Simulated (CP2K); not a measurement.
**PM6 run of CH4FGeN (SMILES [H]/N=[C](/F)[GeH3])**

What is the vertical singlet–triplet gap of CH4FGeN at PM6? 

The calculation is run with CP2K 2026.2.

9 further runs of the same task are left out: 4 that didn't finish, 5 set aside as unsound or not needed.

### 1 Starting point

CH4FGeN: 8 atoms, total charge 0, spin state singlet. As SMILES, `[H]/N=[C](/F)[GeH3]`. The shape is that of a PBE0-D4/def2-TZVP optimisation.

Bond lengths: N1–C2 1.246 Å, C2–F3 1.346 Å, C2–Ge4 1.978 Å, N1–H5 1.016 Å, Ge4–H6 1.532 Å, Ge4–H7 1.534 Å, Ge4–H8 1.532 Å. Angles: N1–C2–F3 117.4°, N1–C2–Ge4 131.1°, F3–C2–Ge4 111.5°, C2–N1–H5 111.2°, C2–Ge4–H6 108.9°, C2–Ge4–H7 106.6°, C2–Ge4–H8 108.9°, H6–Ge4–H7 111.0°, H6–Ge4–H8 110.4°, H7–Ge4–H8 111.0°.

### 2 A single-point energy at PM6

The input, molecule.xyz:

```xyz
8

N      1.895900     0.222300    -0.348500
C      0.908100     0.027300     0.385600
F      1.137400    -0.127100     1.702400
Ge    -1.019900    -0.103800    -0.035500
H      1.617200     0.325400    -1.319900
H     -1.766200     1.006900     0.710300
H     -1.149700     0.071600    -1.553900
H     -1.530700    -1.479600     0.403700
```

The input, run.inp:

```
&GLOBAL
 PROJECT_NAME run
 RUN_TYPE ENERGY
 PRINT_LEVEL MEDIUM
&END GLOBAL

&FORCE_EVAL
 METHOD QUICKSTEP
 &DFT
  CHARGE 0
  MULTIPLICITY 1
  ! Quickstep
  &QS
   METHOD PM6
   EPS_DEFAULT 1.0E-10
   &SE
    &COULOMB
     CUTOFF [angstrom] 50
     RC_RANGE [angstrom] 0
    &END COULOMB
    &EXCHANGE
     CUTOFF [angstrom] 50
     RC_RANGE [angstrom] 0
    &END EXCHANGE
   &END SE
  &END QS
  ! no periodic images
  &POISSON
   PERIODIC NONE
   POISSON_SOLVER ANALYTIC
  &END POISSON
  &SCF
   SCF_GUESS ATOMIC
   EPS_SCF 1.0E-06
   MAX_SCF 80
   ADDED_MOS 8
   &DIAGONALIZATION
    ALGORITHM STANDARD
   &END DIAGONALIZATION
   &MIXING
    METHOD DIRECT_P_MIXING
    ALPHA 0.4
   &END MIXING
  &END SCF
  ! extra output
  &PRINT
   &MOMENTS
    PERIODIC F
    REFERENCE COM
    MAX_MOMENT 1
   &END MOMENTS
   &MO ON
    ENERGIES T
    OCCUPATION_NUMBERS T
    NDIGITS 6
    &EACH
     QS_SCF 0
    &END EACH
    ADD_LAST NUMERIC
   &END MO
   &HIRSHFELD OFF
   &END HIRSHFELD
  &END PRINT
 &END DFT
 &SUBSYS
  &CELL
   ABC [angstrom] 19.7 18.5 19.3
   PERIODIC NONE
  &END CELL
  &TOPOLOGY
   COORD_FILE_NAME molecule.xyz
   COORD_FILE_FORMAT XYZ
   &CENTER_COORDINATES
   &END CENTER_COORDINATES
  &END TOPOLOGY
 &END SUBSYS
&END FORCE_EVAL
```

The run is started by

```console
$ OMP_NUM_THREADS=1 cp2k.psmp -i run.inp > run.out 2>&1
```

The program printed:

```text
CP2K| version string:                                       CP2K version 2026.2
[...]
 GLOBAL| Method name                                                        CP2K
[...]
 GLOBAL| Run type                                                         ENERGY
[...]
                             - Atoms:                                          8
[...]
                             - Spherical basis functions:                     20
[...]
 Number of electrons:                                                         24
[...]
     1 P_Mix/Diag. 0.40E+00    0.0     0.89373449       -28.2852730825 -2.83E+01
[...]
    20 DIIS/Diag.  0.17E-06    0.0     0.00000038       -33.3091460120 -1.49E-12
  *** SCF run converged in    20 steps ***
  Core-core repulsion energy [eV]:                           1377.71053466914759
  Core Hamiltonian energy [eV]:                             -1471.83466734703234
  Two-electron integral energy [eV]:                        -1624.52765077770596
  Electronic energy [eV]:                                   -2284.09849273588543
  Total energy [eV]:                                         -906.38795806673784
  Atomic reference energy [eV]:                               906.01933448355135
  Heat of formation [kcal/mol]:                                -8.50066244554294
[...]
 SE_DIPOLE| Moment [Debye]          3.24266319       0.06145832       1.89225979
 SE_DIPOLE| Derivative [a.u.]       0.00000000       0.00000000       0.00000000
 ENERGY| Total FORCE_EVAL ( QS ) energy [hartree]            -33.309146012004575
[...]
```

Run time: 0.22 s. Hardware: 1 thread of Arm Neoverse V2, shared host.

### 3 The triplet

molecule.xyz is that of step 2.

The input, molecule.inp:

```
&GLOBAL
  PROJECT_NAME molecule
  RUN_TYPE ENERGY
  PRINT_LEVEL MEDIUM
&END GLOBAL
&FORCE_EVAL
  METHOD Quickstep
  &DFT
    MULTIPLICITY 3
    SPIN_POLARIZED T
    ! Quickstep
    &QS
      METHOD PM6
      EPS_DEFAULT 1.0E-10
      &SE
        &COULOMB
          CUTOFF [angstrom] 50
          RC_RANGE [angstrom] 0
        &END COULOMB
        &EXCHANGE
          CUTOFF [angstrom] 50
          RC_RANGE [angstrom] 0
        &END EXCHANGE
      &END SE
    &END QS
    &POISSON
      PERIODIC NONE
      POISSON_SOLVER ANALYTIC
    &END POISSON
    &SCF
      SCF_GUESS ATOMIC
      EPS_SCF 1.0E-06
      MAX_SCF 80
      ADDED_MOS 8
      &DIAGONALIZATION
        ALGORITHM STANDARD
      &END DIAGONALIZATION
      &MIXING
        METHOD DIRECT_P_MIXING
        ALPHA 0.4
      &END MIXING
    &END SCF
    &PRINT
      &MOMENTS
        PERIODIC F
        REFERENCE COM
        MAX_MOMENT 1
      &END MOMENTS
      &MO ON
        ENERGIES T
        OCCUPATION_NUMBERS T
        NDIGITS 6
        &EACH
          QS_SCF 0
        &END EACH
        ADD_LAST NUMERIC
      &END MO
      &HIRSHFELD OFF
      &END HIRSHFELD
    &END PRINT
  &END DFT
  &SUBSYS
    ! vacuum box
    &CELL
      ABC 19.7 18.5 19.3
      PERIODIC NONE
    &END CELL
    &TOPOLOGY
      COORD_FILE_NAME molecule.xyz
      COORD_FILE_FORMAT XYZ
      &CENTER_COORDINATES
      &END CENTER_COORDINATES
    &END TOPOLOGY
  &END SUBSYS
&END FORCE_EVAL
```

The run is started by

```console
$ OMP_NUM_THREADS=1 cp2k.psmp -i molecule.inp > molecule.out 2>&1
```

The program printed:

```text
CP2K| version string:                                       CP2K version 2026.2
[...]
 GLOBAL| Method name                                                        CP2K
[...]
 GLOBAL| Run type                                                         ENERGY
[...]
 *** WARNING in qs_environment.F:2210 :: More added MOs requested than     ***
 *** available. The full set of unoccupied MOs will be used. Use           ***
 *** 'ADDED_MOS -1' to always use all available MOs and to get rid of this ***
[...]
                             - Atoms:                                          8
[...]
                             - Spherical basis functions:                     20
[...]
 Number of electrons:                                                         13
[...]
     1 P_Mix/Diag. 0.40E+00    0.0     0.44865753       -28.2852730825 -2.83E+01
[...]
    42 DIIS/Diag.  0.21E-06    0.0     0.00000058       -33.1856190992 -1.02E-12
  *** SCF run converged in    42 steps ***
  Core-core repulsion energy [eV]:                           1377.71053466914759
  Core Hamiltonian energy [eV]:                             -1465.62523816516455
  Two-electron integral energy [eV]:                        -1630.22383265844996
  Electronic energy [eV]:                                   -2280.73715449438987
  Total energy [eV]:                                         -903.02661982524194
  Atomic reference energy [eV]:                               906.01933448355135
  Heat of formation [kcal/mol]:                                69.01364499310755
[...]
 SE_DIPOLE| Moment [Debye]         -0.62369309      -0.32930532       2.03767395
 SE_DIPOLE| Derivative [a.u.]       0.00000000       0.00000000       0.00000000
 ENERGY| Total FORCE_EVAL ( QS ) energy [hartree]            -33.185619099179597
[...]
```

Wall time 0.26 s (1 thread of Arm Neoverse V2, shared host).

### 4 Results

Level: PM6.

| quantity | value |
| --- | --- |
| singlet: total energy | -33.30915 Eh |
| singlet: dipole moment | 3.75 D |
| singlet: HOMO energy | -10.31 eV |
| singlet: LUMO energy | -0.14 eV |
| singlet: HOMO–LUMO gap | 10.17 eV |
| singlet: heat of formation | -8.5 kcal/mol |
| triplet: total energy | -33.18562 Eh |
| triplet: dipole moment | 2.16 D |
| triplet: HOMO energy (highest over α and β) | -6.93 eV |
| triplet: LUMO energy (lowest over α and β) | -3.73 eV |
| triplet: heat of formation | 69.0 kcal/mol |
| vertical energy of the triplet above the singlet | 3.361 eV |

At this shape the triplet lies 3.36 eV (324 kJ/mol) above the singlet.
